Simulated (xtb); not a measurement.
**One shape, several levels: doublet C2H10GeNP+**

Wanted: a comparison of 3 runs (GFN2-xTB, GFN0-xTB, GFN1-xTB) of doublet C2H10GeNP+. 

The calculation is run with xtb 6.7.1.

16 further runs of the same task are left out: 16 set aside as unsound or not needed.

## Step 1: The system as given

The species is C2H10GeNP+ (15 atoms), meant as a doublet with charge +1. SMILES of the parent species: `CN[CH2][GeH2][PH2]`. The shape comes from GFN2-xTB, which is rough for such elements, and wasn't checked as a minimum. This is one conformer, not always the lowest. That shape belongs to the parent species and isn't relaxed for this state.

Bond lengths: C1–N2 1.447 Å, N2–C3 1.449 Å, C3–Ge4 2.009 Å, Ge4–P5 2.298 Å, C1–H6 1.093 Å, C1–H7 1.089 Å, C1–H8 1.100 Å, N2–H9 1.017 Å, C3–H10 1.092 Å, C3–H11 1.099 Å, Ge4–H12 1.515 Å, Ge4–H13 1.517 Å, P5–H14 1.385 Å, P5–H15 1.388 Å. Some angles: C1–N2–C3 112.3°, N2–C3–Ge4 109.7°, C3–Ge4–P5 111.7°, C1–N2–H9 109.3°, C3–N2–H9 109.9°, N2–C1–H6 108.6°, N2–C1–H7 109.2°, N2–C1–H8 113.2°, N2–C3–H10 108.3°, N2–C3–H11 112.7°.

## Step 2: Energy and forces at GFN2-xTB (run 1)

Contents of struc.xyz:

```xyz
15

C     -1.45232000     0.97891000     0.62869000
N     -0.04577000     1.20278000     0.37037000
C      0.78532000     0.13119000     0.88135000
Ge     0.58945000    -1.49383000    -0.28385000
P      0.17527000    -0.92459000    -2.47108000
H     -1.76351000     0.07381000     0.09997000
H     -2.02618000     1.82122000     0.24553000
H     -1.68034000     0.84661000     1.69688000
H      0.23565000     2.08799000     0.78484000
H      1.82719000     0.45347000     0.83484000
H      0.55994000    -0.11771000     1.92814000
H      1.81758000    -2.36554000    -0.11620000
H     -0.51263000    -2.38884000     0.24923000
H     -0.03013000     0.39767000    -2.11558000
H      1.52047000    -0.70314000    -2.73313000
```

The run is started by

```sh
$ xtb struc.xyz --gfn 2 --grad --json --chrg 1 --uhf 1 > run.log
```

Standard output:

```text
* xtb version 6.7.1
[...]
          :  # basis functions                  42          :
[...]
          :  # electrons                        31          :
[...]
          :  Hamiltonian                  GFN2-xTB          :
[...]
          :  net charge                          1          :
          :  unpaired electrons                  1          :
[...]
   *** convergence criteria satisfied after 19 iterations ***
[...]
         ::                     SUMMARY                     ::
         :::::::::::::::::::::::::::::::::::::::::::::::::::::
         :: total energy             -16.260380786450 Eh    ::
         :: gradient norm              0.061078384776 Eh/a0 ::
         :: HOMO-LUMO gap              5.321879649936 eV    ::
         ::.................................................::
         :: SCC energy               -16.422581075508 Eh    ::
         :: -> isotropic ES            0.079861500451 Eh    ::
         :: -> anisotropic ES         -0.006480565956 Eh    ::
         :: -> anisotropic XC          0.010566088017 Eh    ::
         :: -> dispersion             -0.009184764216 Eh    ::
         :: repulsion energy           0.162200289058 Eh    ::
         :: add. restraining           0.000000000000 Eh    ::
         :: total charge               1.000000000048 e     ::
         :::::::::::::::::::::::::::::::::::::::::::::::::::::
[...]
        16        1.0033           -0.5619674             -15.2919 (HOMO)
        17                         -0.3663919              -9.9700 (LUMO)
[...]
     #   Z          covCN         q      C6AA      α(0)
     1   6          3.695    -0.067    21.973     6.706
     2   7          2.695    -0.138    23.990     7.274
     3   6          3.649    -0.041    21.651     6.684
     4  32          3.711     0.134   169.109    23.348
     5  15          2.898     0.186   152.309    22.175
     6   1          0.924     0.095     1.833     2.117
     7   1          0.925     0.094     1.840     2.121
     8   1          0.923     0.093     1.848     2.126
     9   1          0.860     0.202     1.096     1.640
    10   1          0.924     0.086     1.922     2.168
    11   1          0.923     0.113     1.675     2.024
    12   1          0.934     0.032     2.552     2.498
    13   1          0.934     0.017     2.774     2.604
    14   1          0.977     0.098     1.797     2.095
[...]
          | TOTAL ENERGY              -16.260380786450 Eh   |
          | GRADIENT NORM               0.061078384776 Eh/α |
          | HOMO-LUMO GAP               5.321879649936 eV   |
           -------------------------------------------------
[...]
```

Standard error:

```text
normal termination of xtb
```

Run time: 0.043 s. Hardware: 1 thread of Arm Neoverse N1, shared host.

## Step 3: Energy and gradient at GFN0-xTB (run 2)

Contents of geom.xyz:

```xyz
15

C     -1.45232     0.97891     0.62869
N     -0.04577     1.20278     0.37037
C      0.78532     0.13119     0.88135
Ge     0.58945    -1.49383    -0.28385
P      0.17527    -0.92459    -2.47108
H     -1.76351     0.07381     0.09997
H     -2.02618     1.82122     0.24553
H     -1.68034     0.84661     1.69688
H      0.23565     2.08799     0.78484
H      1.82719     0.45347     0.83484
H      0.55994    -0.11771     1.92814
H      1.81758    -2.36554    -0.11620
H     -0.51263    -2.38884     0.24923
H     -0.03013     0.39767    -2.11558
H      1.52047    -0.70314    -2.73313
```

The run is started by

```sh
$ xtb geom.xyz --chrg 1 -u 1 --grad --gfn 0 > xtb.out 2> xtb.err
```

Standard output:

```text
* xtb version 6.7.1
[...]
          :  # basis functions                  52          :
[...]
          :  # electrons                        31          :
[...]
 Zeroth order Hamiltonian       ...        0 min,  0.001 sec ( 12.039%)
[...]
         ::                     SUMMARY                     ::
         :::::::::::::::::::::::::::::::::::::::::::::::::::::
         :: total energy             -15.519855021657 Eh    ::
         :: gradient norm              0.038169870411 Eh/a0 ::
         :: HOMO-LUMO gap              4.998440038905 eV    ::
         ::.................................................::
         :: H0 energy                -16.886030817380 Eh    ::
         :: repulsion energy           0.186441477326 Eh    ::
         :: electrostat energy         1.209285635925 Eh    ::
         :: -> Gsolv                   0.000000000000 Eh    ::
         ::    -> Gsasa                0.000000000000 Eh    ::
         ::    -> Gshift               0.000000000000 Eh    ::
         :: dispersion energy         -0.004078877719 Eh    ::
         :: short-range corr.         -0.025472439809 Eh    ::
         :: add. restraining           0.000000000000 Eh    ::
         :: total charge               1.000000000000 e     ::
         :::::::::::::::::::::::::::::::::::::::::::::::::::::
[...]
        16        1.0000           -0.4092657             -11.1367 (HOMO)
        17                         -0.2255764              -6.1382 (LUMO)
[...]
     #   Z          covCN         q      C6AA      α(0)
     1   6          3.695     0.000    23.189     6.968
     2   7          2.695    -0.781    40.697     9.551
     3   6          3.649    -0.134    26.134     7.424
     4  32          3.711     0.599   174.627    23.570
     5  15          2.898     0.071   160.792    22.727
     6   1          0.924     0.117     1.638     2.002
     7   1          0.925     0.167     1.285     1.773
     8   1          0.923     0.140     1.461     1.890
     9   1          0.860     0.413     0.456     1.058
    10   1          0.924     0.167     1.285     1.773
    11   1          0.923     0.155     1.361     1.824
    12   1          0.934    -0.038     3.800     3.048
    13   1          0.934    -0.042     3.900     3.088
    14   1          0.977     0.095     1.829     2.113
[...]
          | TOTAL ENERGY              -15.519855021657 Eh   |
          | GRADIENT NORM               0.038169870411 Eh/α |
          | HOMO-LUMO GAP               4.998440038905 eV   |
           -------------------------------------------------
[...]
```

Standard error:

```text
normal termination of xtb
```

Wall time 0.036 s (1 thread of Arm Neoverse N1, shared host).

## Step 4: Energy and forces at GFN1-xTB (run 3)

Contents of input.xyz:

```xyz
15
start
C     -1.45232     0.97891     0.62869
N     -0.04577     1.20278     0.37037
C      0.78532     0.13119     0.88135
Ge     0.58945    -1.49383    -0.28385
P      0.17527    -0.92459    -2.47108
H     -1.76351     0.07381     0.09997
H     -2.02618     1.82122     0.24553
H     -1.68034     0.84661     1.69688
H      0.23565     2.08799     0.78484
H      1.82719     0.45347     0.83484
H      0.55994    -0.11771     1.92814
H      1.81758    -2.36554    -0.11620
H     -0.51263    -2.38884     0.24923
H     -0.03013     0.39767    -2.11558
H      1.52047    -0.70314    -2.73313
```

The run is started by

```sh
$ xtb input.xyz --grad --chrg 1 -u 1 --gfn1 --json > input.out
```

Standard output:

```text
* xtb version 6.7.1
[...]
          :  # basis functions                  52          :
[...]
          :  # electrons                        31          :
[...]
          :  Hamiltonian                  GFN1-xTB          :
[...]
          :  net charge                          1          :
          :  unpaired electrons                  1          :
[...]
   *** convergence criteria satisfied after 17 iterations ***
[...]
         ::                     SUMMARY                     ::
         :::::::::::::::::::::::::::::::::::::::::::::::::::::
         :: total energy             -16.623059589658 Eh    ::
         :: gradient norm              0.061833136407 Eh/a0 ::
         :: HOMO-LUMO gap              5.052586162836 eV    ::
         ::.................................................::
         :: SCC energy               -16.779354290772 Eh    ::
         :: -> electrostatic           0.114012121691 Eh    ::
         :: repulsion energy           0.162563164124 Eh    ::
         :: dispersion energy         -0.006268463010 Eh    ::
         :: halogen bond corr.         0.000000000000 Eh    ::
         :: add. restraining           0.000000000000 Eh    ::
         :: total charge               1.000000000021 e     ::
         :::::::::::::::::::::::::::::::::::::::::::::::::::::
[...]
        16        1.0021           -0.5993409             -16.3089 (HOMO)
        17                         -0.4136618             -11.2563 (LUMO)
[...]
     #   Z sym  total        # sym  WBO       # sym  WBO       # sym  WBO
 ---------------------------------------------------------------------------
     1   6      3.950 --     2      0.998     7      0.979     6      0.957
                             8      0.947
     2   7      3.299 --     3      1.143     1      0.998     9      0.903
                             5      0.135
     3   6      3.914 --     2      1.143    10      0.952    11      0.916
                             4      0.737
     4  32      3.892 --     5      1.011    13      0.897    12      0.895
                             3      0.737
     5  15      3.148 --     4      1.011    14      0.924    15      0.903
                             2      0.135
     6   1      1.003 --     1      0.957
     7   1      0.998 --     1      0.979
     8   1      0.994 --     1      0.947
[...]
          | TOTAL ENERGY              -16.623059589658 Eh   |
          | GRADIENT NORM               0.061833136407 Eh/α |
          | HOMO-LUMO GAP               5.052586162836 eV   |
           -------------------------------------------------
[...]
```

Standard error:

```text
normal termination of xtb
```

Run time: 0.051 s. Hardware: 1 thread of Arm Neoverse N1, shared host.

## Step 5: The series

```csv
run,level,energy (Eh),HOMO energy (eV),LUMO energy (eV),dispersion energy (kJ/mol),wall time
1,GFN2-xTB,-16.260381,-15.29,-9.97,-24.11,0.043 s
2,GFN0-xTB,-15.519855,-11.14,-6.14,-10.71,0.036 s
3,GFN1-xTB,-16.623060,-16.31,-11.26,-16.46,0.051 s
```

## Step 6: What came out

| quantity | value |
| --- | --- |
| run 3: total energy | -16.62306 Eh |
| run 3: HOMO energy (partly filled) | -16.31 eV |
| run 3: LUMO energy | -11.26 eV |
| run 3: dispersion energy | -16.46 kJ/mol |
| run 3: largest force on an atom | 2.172 eV/Å |

**Reading.** Force-field and semi-empirical energies have zeros of their own, so their totals don't compare. All runs together took 0.13 s, the longest 0.051 s.
